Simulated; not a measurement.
# SnPbSe2: properties of a relaxed candidate, part 2 of 3

This session takes a relaxed cell of SnPbSe2 and sets out to see whether it has a gap, which orbitals make up the states near it and how charge is shared, tighten the relaxation, compute its phonons and get the carriers' masses.

DFT PBE, scalar-relativistic, plane waves, PAW. Earlier steps stand in the parts before.

### Step 5. A stricter relaxation, on the response runs' mesh and smearing

Input file input.yaml:

```yaml
crystal:
  lattice:
    - [4.3813372743, 0.0, -0.0004615101]
    - [0.0, 4.3361904425, 0.0]
    - [-0.0594636417, 0.0, 6.1925745846]
  atoms:
    - { symbol: Sn, position: [0.4759515234, 0.5, 0.5166084096] }
    - { symbol: Pb, position: [0.9930738758, 0.0, 0.0075450541] }
    - { symbol: Se, position: [0.0280012106, 0.0, 0.4974234448] }
    - { symbol: Se, position: [0.5029733902, 0.5, 0.9784230914] }
basis:
  ecutwfc: 420
kpoints:
  mp_grid: { grid: [8, 8, 6] }
hamiltonian:
  xc: pbe
scf:
  occupations: { method: gaussian, width: 0.01 }
output:
  forces: true
  stress: true
  eigenvalues: true
relax:
  adjacent_minimum: "off"
  f_tol: 0.001
  max_steps: 60
  cell: { stress_tol: 0.01 }
```

The run is started by

```console
$ dft run input.yaml --threads 1 --pin off --max-ram 2560MiB --backend cpu --events-out ev --progress --plain --runs-dir out
```

Log:

```text
Warning: RAYON_NUM_THREADS=1 ignored (pool sized by the plan → 1); use --threads N
Engine: dft, x86_64-unknown-linux-gnu
Pseudopotentials: kind: paw
Pseudopotential: Sn, paw, valence charge 14, recommended cutoff 420 eV (normal), Sn.paw
Pseudopotential: Pb, paw, valence charge 14, recommended cutoff 420 eV (normal), Pb.paw
Pseudopotential: Se, paw, valence charge 16, recommended cutoff 420 eV (normal), Se.paw
Functional definition: PBE
  parameter kappa = 0.804
  parameter beta = 0.06672455060314922
  exchange = pbe_x(kappa = kappa, mu = beta*pi^2/3)
  correlation = pbe_c(beta = beta)
Crystal: 4 atoms, lattice volume = 117.648 Å³
Basis set: ecut = 420 eV, 2317 PW (Γ), exchange–correlation on 60×60×90 points (8 copies of the dense FFT grid, shifted against one another)
Bands: 36, of which v1, the nominal top of the filled ones, is band 30 counted from 1 (29 counted from 0)
Symmetry: 2 space group operations
Space group: Pm (ITA 6), of the structure as read, at distance tolerance 4.9e-5 Å
k-points: 130 of 384 (time reversal used)
Non-local potential: Sn, projectors of the file, l = 0: 2, l = 1: 2, l = 2: 2, l = 3: 2
Non-local potential: Pb, projectors of the file, l = 0: 2, l = 1: 2, l = 2: 2, l = 3: 2
Non-local potential: Se, projectors of the file, l = 0: 2, l = 1: 2, l = 2: 3, l = 3: 1
PAW form: soft (Blöchl's): semilocal exchange-correlation on the pseudo side does not see the compensation charge
PAW one-centre angular grid: Sn, 590 points (default); XC on 64 Gauss nodes
PAW one-centre angular grid: Pb, 590 points (default); XC on 64 Gauss nodes
PAW one-centre angular grid: Se, 590 points (default); XC on 64 Gauss nodes
Initial density: superposition of atomic densities (neutral atoms: chi_scale 0, normalization atom), corrected by the library's trained network
Initial wavefunctions: pseudopotential atomic-orbital guess
Functional: x = pbe(κ = 0.804, μ = 0.2195149727645171), c = pbe(β = 0.06672455060314922)
SCF iter   1: F=—  HF=-28870.775799 eV  |F-HF|=—  |Δ(HF+E_count)|=         —  Δρ=8.80e-4  dr2=2.03e-3  ethr=1.77e-3  ⟨swp⟩=8.2  Hψ=20056  notcnv=0
preconditioner: auto → Resta (q_TF=auto, 2.439 Å⁻¹)  ε∞=3.0  [insulator: Δε(μ)=0.192 eV  Ē_g=15.425 eV  σ=0.010 eV  W_gap=1.00  n_scr=28 (ndim 8)  ℏωp=21.7 eV  f_vac=0.025  D(μ)=0.00/eV (n_scr^D=0)  ε∞_Penn≈3.0]
SCF iter   2: F=—  HF=-28870.773824 eV  |F-HF|=—  |Δ(HF+E_count)|=   1.98e-3  Δρ=5.43e-4  dr2=4.50e-4  ethr=3.38e-6  ⟨swp⟩=2.8  Hψ=10463  notcnv=0  defer=208
SCF iter   3: F=—  HF=-28870.773825 eV  |F-HF|=—  |Δ(HF+E_count)|=   1.53e-6  Δρ=1.82e-4  dr2=6.11e-5  ethr=7.50e-7  ⟨swp⟩=2.0  Hψ=8900  notcnv=0  defer=208
SCF iter   4: F=—  HF=-28870.773790 eV  |F-HF|=—  |Δ(HF+E_count)|=   3.58e-5  Δρ=6.61e-5  dr2=5.60e-6  ethr=1.02e-7  ⟨swp⟩=2.0  Hψ=5774  notcnv=0  defer=208
SCF iter   5: F=—  HF=-28870.773792 eV  |F-HF|=—  |Δ(HF+E_count)|=   1.89e-6  Δρ=2.16e-5  dr2=8.78e-7  ethr=9.34e-9  ⟨swp⟩=2.1  Hψ=7299  notcnv=0  defer=208
SCF iter   6: F=-28870.773792 eV  HF=-28870.773792 eV  |F-HF|=1.18e-7  |Δ(HF+E_count)|=   4.26e-7  Δρ=7.97e-6  dr2=9.10e-8  ethr=1.67e-10  ⟨swp⟩=7.2  Hψ=25109  notcnv=0
SCF 1 converged in 6 iterations: F = -28870.773792 eV  dr2 = 9.10e-8
relax step   1: F+E_penalty+E_count = -28870.77379210 eV  Δ(F+E_penalty+E_count) = +0.000e0 eV  max|allowed force component| = 8.608e-3 eV/Å  Δτ_max = 0.0000 Å  P = -0.002 GPa  Ω = 117.648 Å³  (6 SCF iters, dr2 threshold 1.00e-7 eV, accepted)
Crystal: 4 atoms, lattice volume = 117.630 Å³
Basis set: ecut = 420 eV, 2313 PW (Γ), exchange–correlation on 60×60×90 points (8 copies of the dense FFT grid, shifted against one another)
Initial density: handed on by an earlier stage of this run
Initial wavefunctions: those handed on with the density
iter 1 solved again at ethr=1.12e-8 eV; its pass at ethr=3.10e-3 eV (dr2=6.71e-6 eV) is discarded
SCF iter   1: F=—  HF=-28870.773875 eV  |F-HF|=—  |Δ(HF+E_count)|=         —  Δρ=8.26e-5  dr2=6.45e-6  ethr=1.12e-8  ⟨swp⟩=3.4  Hψ=23451  notcnv=0
preconditioner: auto → Resta (q_TF=auto, 2.439 Å⁻¹)  ε∞=3.0  [insulator: Δε(μ)=0.193 eV  Ē_g=15.422 eV  σ=0.010 eV  W_gap=1.00  n_scr=28 (ndim 8)  ℏωp=21.7 eV  f_vac=0.026  D(μ)=0.00/eV (n_scr^D=0)  ε∞_Penn≈3.0]
SCF iter   2: F=—  HF=-28870.773824 eV  |F-HF|=—  |Δ(HF+E_count)|=   5.04e-5  Δρ=4.09e-5  dr2=1.60e-6  ethr=1.08e-8  ⟨swp⟩=2.1  Hψ=7739  notcnv=0
SCF iter   3: F=—  HF=-28870.773826 eV  |F-HF|=—  |Δ(HF+E_count)|=   1.43e-6  Δρ=8.52e-6  dr2=1.01e-7  ethr=2.67e-9  ⟨swp⟩=2.0  Hψ=8320  notcnv=0
SCF iter   4: F=—  HF=-28870.773826 eV  |F-HF|=—  |Δ(HF+E_count)|=   2.88e-8  Δρ=2.93e-6  dr2=1.39e-8  ethr=1.69e-10  ⟨swp⟩=2.0  Hψ=8580  notcnv=0
SCF iter   5: F=-28870.773826 eV  HF=-28870.773826 eV  |F-HF|=9.60e-10  |Δ(HF+E_count)|=   1.11e-9  Δρ=9.55e-7  dr2=1.10e-9  ethr=7.72e-12  ⟨swp⟩=5.0  Hψ=17592  notcnv=0
SCF 2 converged in 5 iterations: F = -28870.773826 eV  dr2 = 1.10e-9
relax step   2: F+E_penalty+E_count = -28870.77382595 eV  Δ(F+E_penalty+E_count) = -3.385e-5 eV  max|allowed force component| = 5.777e-3 eV/Å  Δτ_max = 0.0023 Å  P = -0.000 GPa  Ω = 117.630 Å³  energy of the carried Pulay correction = +2.096e-6 eV  (5 SCF iters, dr2 threshold 4.63e-9 eV, accepted)
Crystal: 4 atoms, lattice volume = 117.603 Å³
iter 1 solved again at ethr=1.42e-7 eV; its pass at ethr=3.10e-3 eV (dr2=8.51e-5 eV) is discarded
SCF iter   1: F=—  HF=-28870.773955 eV  |F-HF|=—  |Δ(HF+E_count)|=         —  Δρ=2.89e-4  dr2=8.20e-5  ethr=1.42e-7  ⟨swp⟩=2.8  Hψ=23373  notcnv=0
preconditioner: auto → Resta (q_TF=auto, 2.439 Å⁻¹)  ε∞=3.0  [insulator: Δε(μ)=0.215 eV  Ē_g=15.422 eV  σ=0.010 eV  W_gap=1.00  n_scr=28 (ndim 8)  ℏωp=21.7 eV  f_vac=0.026  D(μ)=0.00/eV (n_scr^D=0)  ε∞_Penn≈3.0]
SCF iter   2: F=—  HF=-28870.773896 eV  |F-HF|=—  |Δ(HF+E_count)|=   5.91e-5  Δρ=1.51e-4  dr2=2.17e-5  ethr=1.37e-7  ⟨swp⟩=2.4  Hψ=6547  notcnv=0
SCF iter   3: F=—  HF=-28870.773896 eV  |F-HF|=—  |Δ(HF+E_count)|=   3.74e-7  Δρ=2.94e-5  dr2=1.37e-6  ethr=3.62e-8  ⟨swp⟩=2.8  Hψ=7982  notcnv=0
SCF iter   4: F=—  HF=-28870.773896 eV  |F-HF|=—  |Δ(HF+E_count)|=   1.06e-7  Δρ=8.18e-6  dr2=9.18e-8  ethr=2.28e-9  ⟨swp⟩=2.0  Hψ=8580  notcnv=0
SCF iter   5: F=—  HF=-28870.773896 eV  |F-HF|=—  |Δ(HF+E_count)|=   1.66e-8  Δρ=3.18e-6  dr2=1.38e-8  ethr=1.53e-10  ⟨swp⟩=2.0  Hψ=8580  notcnv=0
SCF iter   6: F=-28870.773896 eV  HF=-28870.773896 eV  |F-HF|=1.43e-9  |Δ(HF+E_count)|=   6.54e-9  Δρ=1.12e-6  dr2=1.92e-9  ethr=3.48e-12  ⟨swp⟩=5.0  Hψ=17890  notcnv=0
SCF 3 converged in 6 iterations: F = -28870.773896 eV  dr2 = 1.92e-9
relax step   3: F+E_penalty+E_count = -28870.77389561 eV  Δ(F+E_penalty+E_count) = -6.965e-5 eV  max|allowed force component| = 2.603e-3 eV/Å  Δτ_max = 0.0080 Å  P = -0.003 GPa  Ω = 117.603 Å³  energy of the carried Pulay correction = +5.204e-6 eV  (6 SCF iters, dr2 threshold 2.09e-9 eV, accepted)
Crystal: 4 atoms, lattice volume = 117.576 Å³
iter 1 solved again at ethr=2.46e-8 eV; its pass at ethr=3.10e-3 eV (dr2=1.47e-5 eV) is discarded
SCF iter   1: F=—  HF=-28870.773948 eV  |F-HF|=—  |Δ(HF+E_count)|=         —  Δρ=1.14e-4  dr2=1.46e-5  ethr=2.46e-8  ⟨swp⟩=2.4  Hψ=22561  notcnv=0
preconditioner: auto → Resta (q_TF=auto, 2.439 Å⁻¹)  ε∞=3.0  [insulator: Δε(μ)=0.217 eV  Ē_g=15.423 eV  σ=0.010 eV  W_gap=1.00  n_scr=28 (ndim 8)  ℏωp=21.7 eV  f_vac=0.026  D(μ)=0.00/eV (n_scr^D=0)  ε∞_Penn≈3.0]
SCF iter   2: F=—  HF=-28870.773897 eV  |F-HF|=—  |Δ(HF+E_count)|=   5.13e-5  Δρ=5.78e-5  dr2=3.33e-6  ethr=2.43e-8  ⟨swp⟩=2.0  Hψ=7021  notcnv=0
SCF iter   3: F=—  HF=-28870.773898 eV  |F-HF|=—  |Δ(HF+E_count)|=   1.17e-6  Δρ=1.22e-5  dr2=2.04e-7  ethr=5.54e-9  ⟨swp⟩=3.0  Hψ=8488  notcnv=0
SCF iter   4: F=—  HF=-28870.773898 eV  |F-HF|=—  |Δ(HF+E_count)|=   4.48e-8  Δρ=3.87e-6  dr2=2.24e-8  ethr=3.40e-10  ⟨swp⟩=2.0  Hψ=8580  notcnv=0
SCF iter   5: F=—  HF=-28870.773898 eV  |F-HF|=—  |Δ(HF+E_count)|=  7.60e-10  Δρ=1.29e-6  dr2=1.98e-9  ethr=3.73e-11  ⟨swp⟩=2.0  Hψ=8580  notcnv=0
SCF iter   6: F=-28870.773898 eV  HF=-28870.773898 eV  |F-HF|=2.04e-10  |Δ(HF+E_count)|=   1.34e-9  Δρ=3.91e-7  dr2=2.02e-10  ethr=1.00e-12  ⟨swp⟩=5.0  Hψ=17846  notcnv=0
SCF 4 converged in 6 iterations: F = -28870.773898 eV  dr2 = 2.02e-10
relax step   4: F+E_penalty+E_count = -28870.77389778 eV  Δ(F+E_penalty+E_count) = -2.170e-6 eV  max|allowed force component| = 2.653e-3 eV/Å  Δτ_max = 0.0028 Å  P = +0.009 GPa  Ω = 117.576 Å³  energy of the carried Pulay correction = +8.318e-6 eV  (6 SCF iters, dr2 threshold 4.24e-10 eV, rejected (line search))
Crystal: 4 atoms, lattice volume = 117.604 Å³
iter 1 solved again at ethr=9.88e-9 eV; its pass at ethr=3.10e-3 eV (dr2=5.93e-6 eV) is discarded
SCF iter   1: F=—  HF=-28870.773953 eV  |F-HF|=—  |Δ(HF+E_count)|=         —  Δρ=7.07e-5  dr2=5.93e-6  ethr=9.88e-9  ⟨swp⟩=2.3  Hψ=22140  notcnv=0
preconditioner: auto → Resta (q_TF=auto, 2.439 Å⁻¹)  ε∞=3.0  [insulator: Δε(μ)=0.216 eV  Ē_g=15.423 eV  σ=0.010 eV  W_gap=1.00  n_scr=28 (ndim 8)  ℏωp=21.7 eV  f_vac=0.026  D(μ)=0.00/eV (n_scr^D=0)  ε∞_Penn≈3.0]
SCF iter   2: F=—  HF=-28870.773900 eV  |F-HF|=—  |Δ(HF+E_count)|=   5.31e-5  Δρ=3.54e-5  dr2=1.31e-6  ethr=9.88e-9  ⟨swp⟩=2.0  Hψ=6676  notcnv=0
SCF iter   3: F=—  HF=-28870.773901 eV  |F-HF|=—  |Δ(HF+E_count)|=   1.83e-6  Δρ=6.82e-6  dr2=5.81e-8  ethr=2.19e-9  ⟨swp⟩=2.9  Hψ=8348  notcnv=0
SCF iter   4: F=—  HF=-28870.773902 eV  |F-HF|=—  |Δ(HF+E_count)|=   1.79e-8  Δρ=2.31e-6  dr2=7.33e-9  ethr=9.68e-11  ⟨swp⟩=2.0  Hψ=8580  notcnv=0
SCF iter   5: F=—  HF=-28870.773902 eV  |F-HF|=—  |Δ(HF+E_count)|=  1.24e-10  Δρ=7.06e-7  dr2=6.45e-10  ethr=1.22e-11  ⟨swp⟩=2.0  Hψ=8580  notcnv=0
SCF iter   6: F=—  HF=-28870.773902 eV  |F-HF|=—  |Δ(HF+E_count)|=  3.17e-10  Δρ=2.13e-7  dr2=5.84e-11  ethr=1.08e-12  ⟨swp⟩=2.0  Hψ=8580  notcnv=0
SCF iter   7: F=—  HF=-28870.773902 eV  |F-HF|=—  |Δ(HF+E_count)|=  7.28e-11  Δρ=6.49e-8  dr2=6.37e-12  ethr=1.00e-12  ⟨swp⟩=1.0  Hψ=4682  notcnv=0
SCF iter   8: F=-28870.773902 eV  HF=-28870.773902 eV  |F-HF|=0.00e0  |Δ(HF+E_count)|=  1.09e-11  Δρ=1.73e-8  dr2=4.06e-13  ethr=1.00e-12  ⟨swp⟩=5.9  Hψ=18514  notcnv=0
SCF 5 converged in 8 iterations: F = -28870.773902 eV  dr2 = 4.06e-13
relax step   5: F+E_penalty+E_count = -28870.77390152 eV  Δ(F+E_penalty+E_count) = -5.908e-6 eV  max|allowed force component| = 3.003e-4 eV/Å  Δτ_max = 0.0014 Å  P = +0.001 GPa  Ω = 117.604 Å³  energy of the carried Pulay correction = +5.109e-6 eV  (8 SCF iters, accepted)
Initial wavefunctions: pseudopotential atomic-orbital guess (no wavefunctions were taken with the density)
iter 1 solved again at ethr=1.25e-7 eV; its pass at ethr=3.10e-3 eV (dr2=7.50e-5 eV) is discarded
SCF iter   1: F=—  HF=-28870.773880 eV  |F-HF|=—  |Δ(HF+E_count)|=         —  Δρ=5.18e-5  dr2=6.51e-8  ethr=1.25e-7  ⟨swp⟩=3.4  Hψ=33760  notcnv=0
SCF iter   2: F=—  HF=-28870.773880 eV  |F-HF|=—  |Δ(HF+E_count)|=   2.59e-8  Δρ=2.61e-5  dr2=1.66e-8  ethr=1.09e-10  ⟨swp⟩=2.3  Hψ=7893  notcnv=0
SCF iter   3: F=—  HF=-28870.773897 eV  |F-HF|=—  |Δ(HF+E_count)|=   1.67e-5  Δρ=3.43e-7  dr2=9.98e-11  ethr=2.76e-11  ⟨swp⟩=2.0  Hψ=5181  notcnv=0
SCF iter   4: F=—  HF=-28870.773897 eV  |F-HF|=—  |Δ(HF+E_count)|=  8.73e-10  Δρ=1.02e-7  dr2=8.97e-12  ethr=1.00e-12  ⟨swp⟩=2.1  Hψ=7794  notcnv=0
SCF iter   5: F=-28870.773897 eV  HF=-28870.773897 eV  |F-HF|=1.09e-11  |Δ(HF+E_count)|=  1.09e-11  Δρ=4.73e-8  dr2=1.58e-12  ethr=1.00e-12  ⟨swp⟩=5.8  Hψ=18668  notcnv=0
SCF 6 converged in 5 iterations: F = -28870.773897 eV  dr2 = 1.58e-12
relax step   6: F+E_penalty+E_count = -28870.77389710 eV  Δ(F+E_penalty+E_count) = +4.417e-6 eV  max|allowed force component| = 3.000e-4 eV/Å  Δτ_max = 0.0000 Å  P = +0.001 GPa  Ω = 117.604 Å³  stress off target by 4.62e-3 GPa  SCF on the basis re-selected at this cell (its energy is not comparable with the rows above)  (5 SCF iters)
basis re-selected at this cell: Δ(F+E_penalty+E_count) = +4.417e-6 eV, ΔP = -0.000 GPa vs the last step (what re-selecting the basis moved, of the pressure what is left beyond the Pulay correction that the steps carried, after the strain that the cell walked since its last selection, with what the two solves' SCF thresholds leave and, on support functions, any second-order correction that the steps lacked; it is no measure of the basis error at this ecutwfc). This SCF's stress stands 4.62e-3 GPa from its target on what of the cell is left free (relax.cell.stress_tol is 1.00e-2 GPa) and its largest allowed force component is 3.00e-4 eV/Å (relax.f_tol is 1.00e-3 eV/Å): within both
SCF converged after 5 iterations
Free energy (F): -28870.773897 eV
Harris-Foulkes:  -28870.773897 eV  (|F-HF|=1.09e-11)
Internal energy: -28870.773897 eV  (E = F + TS)
E sigma→0 (E₀):  -28870.773897 eV
Fermi energy:    8.636208 eV
--- Per-component energies (eV) ---
  E_band       = -938.908577
  E_kinetic    = 707.652126
  E_local      = -7051.532945  (includes V_loc(G=0)·N_el)
  E_nonlocal   = -874.515102
  E_hartree    = 3473.562699
  E_xc         = -812.490576
  E_vxc        = -425.101892  (∫ρ·V_xc dr)
  E_paw        = -18358.688429  (= ΣΔE_a)
  E_vpaw       = -242.535036  (= ΣTr[D̂ρ^β])
  E_aug_tail   = -0.001147  (compensation charges beyond the density's cutoff)
  E_ewald      = -5954.760522
  E_smearing   = -0.000000  (= −TS)
  E_closure    = -0.000000  (closes the sum)
  Σ components = -28870.773897   (vs F -28870.773897, Δ=0.00e0)
--- Forces (eV/Å), atoms counted from 1 ---
  atom   1  Sn    -0.00028431     0.00000000    -0.00022215
  atom   2  Pb    -0.00018131     0.00000000     0.00028755
  atom   3  Se     0.00030005     0.00000000    -0.00000110
  atom   4  Se     0.00016558     0.00000000    -0.00006434
  max |Σ_I F_I| component: 3.88e-8 eV/Å
--- Stress (GPa, compression-positive) ---
        0.004116       0.000000       0.001461
        0.000000      -0.000740      -0.000000
        0.001461      -0.000000       0.000383
  P = ⅓ Tr σ = 0.0013 GPa (0.013 kbar)
--- Band table (eV; the first three rows and the last of 130) ---
  k-point 0: bands = ["-39.0172", "-39.0169", "-39.0093", "-39.0042", "-39.0031", "-39.0022", "-38.9979", "-38.9956", "-38.9884", "-38.9862", "-13.0900", "-13.0831", "-13.0791", "-13.0702", "-13.0701", "-8.6823", "-8.6411", "-8.6194", "-8.6123", "-8.6114", "-5.1294", "-3.9477", "1.1510", "2.8821", "3.6170", "5.1319", "5.1400", "6.4252", "6.4367", "6.4706", "11.5353", "12.4825", "12.5911", "12.7003", "13.6213", "13.6926"]
  k-point 1: bands = ["-39.0172", "-39.0169", "-39.0093", "-39.0042", "-39.0031", "-39.0022", "-38.9979", "-38.9956", "-38.9884", "-38.9862", "-13.0897", "-13.0830", "-13.0791", "-13.0702", "-13.0701", "-8.6790", "-8.6411", "-8.6194", "-8.6124", "-8.6115", "-5.0684", "-4.0429", "1.0355", "2.6575", "4.1034", "5.2047", "5.2251", "6.3297", "6.3363", "6.8500", "11.5246", "11.5997", "12.5512", "12.6160", "13.3922", "13.4891"]
  k-point 2: bands = ["-39.0172", "-39.0169", "-39.0093", "-39.0042", "-39.0031", "-39.0022", "-38.9979", "-38.9956", "-38.9884", "-38.9862", "-13.0891", "-13.0829", "-13.0791", "-13.0702", "-13.0701", "-8.6723", "-8.6410", "-8.6194", "-8.6127", "-8.6118", "-4.8952", "-4.2843", "0.8879", "2.2977", "5.1215", "5.4079", "5.5546", "6.0706", "6.0785", "7.4699", "10.1722", "11.7114", "12.0231", "12.5720", "12.6506", "13.1809"]
  k-point 129: bands = ["-39.0172", "-39.0168", "-39.0093", "-39.0041", "-39.0031", "-39.0021", "-38.9979", "-38.9956", "-38.9884", "-38.9861", "-13.0945", "-13.0793", "-13.0744", "-13.0734", "-13.0661", "-8.7077", "-8.6270", "-8.6219", "-8.6198", "-8.5921", "-3.9679", "-3.8882", "0.2844", "1.6550", "4.0475", "4.0652", "4.2865", "4.3141", "7.4217", "7.5233", "10.0950", "10.1216", "12.9101", "12.9434", "13.1630", "13.1900"]
--- Relaxed structure (5 steps of the walk, 4 accepted, 1 SCFs on fresh bases) ---
  F+E_penalty+E_count = -28870.77389710 eV   max|allowed force component| = 3.000e-4 eV/Å   (the final SCF, on the basis selected at the relaxed cell)
  cell:  # Å, volume = 117.6039 Å³
    - [4.3842114253413795, 1.2791722444122581e-23, 0.0002954750542277737]
    - [1.0907708598454864e-32, 4.335649170028866, -1.201866320098449e-19]
    - [-0.05843332204735961, -1.7164022029524572e-19, 6.186937349971766]
  atoms:
    - { symbol: Sn, position: [0.47549067622740643, 0.5, 0.5160006042470816] }
    - { symbol: Pb, position: [0.9917435986603896, 2.6095974588254783e-34, 0.0061855650123782205] }
    - { symbol: Se, position: [0.029214602087154443, 4.604176273300736e-34, 0.4980444662436407] }
    - { symbol: Se, position: [0.5035511230250492, 0.5, 0.9797693643968995] }
```

Wall time 4.5 min (1 thread of Intel Xeon Platinum 8259CL at 2.50GHz (Skylake/Cascade Lake), shared host); peak memory 0.73 GiB.

Step by step:

```
step  energy from step 1 (eV/cell)  largest force component (eV/Å)  pressure (GPa)  volume (Å³)
   1                        0.0000                          0.0086            0.00       117.65
   2                        0.0000                          0.0058            0.00       117.63
   3                       -0.0001                          0.0026            0.00       117.60
   4                       -0.0001                          0.0027            0.01       117.58
   5                       -0.0001                          0.0003            0.00       117.60
   6                       -0.0001                          0.0003            0.00       117.60
```

Step 1 is the start. Step 6 repeats the geometry before it on a plane-wave basis chosen anew for that cell, so its energy need not be comparable with the rows above. Step 4 was tried and not accepted.

|  | before | after | change |
| --- | --- | --- | --- |
| a (Å) | 4.381 | 4.384 | +0.1 % |
| b (Å) | 4.336 | 4.336 | 0.0 % |
| c (Å) | 6.193 | 6.187 | -0.1 % |
| β (°) | 90.56 | 90.54 | 0.0 % |
| volume (Å³/atom) | 29.41 | 29.40 | 0.0 % |
| shortest distance (Å) | 2.861 | 2.871 | +0.3 % |
| space group (0.01 Å) | Pm | Pm | same |

The run keeps the 2 symmetry operations of the start, so it could not have lowered the symmetry.

(Part 2 of 3 ends here.)
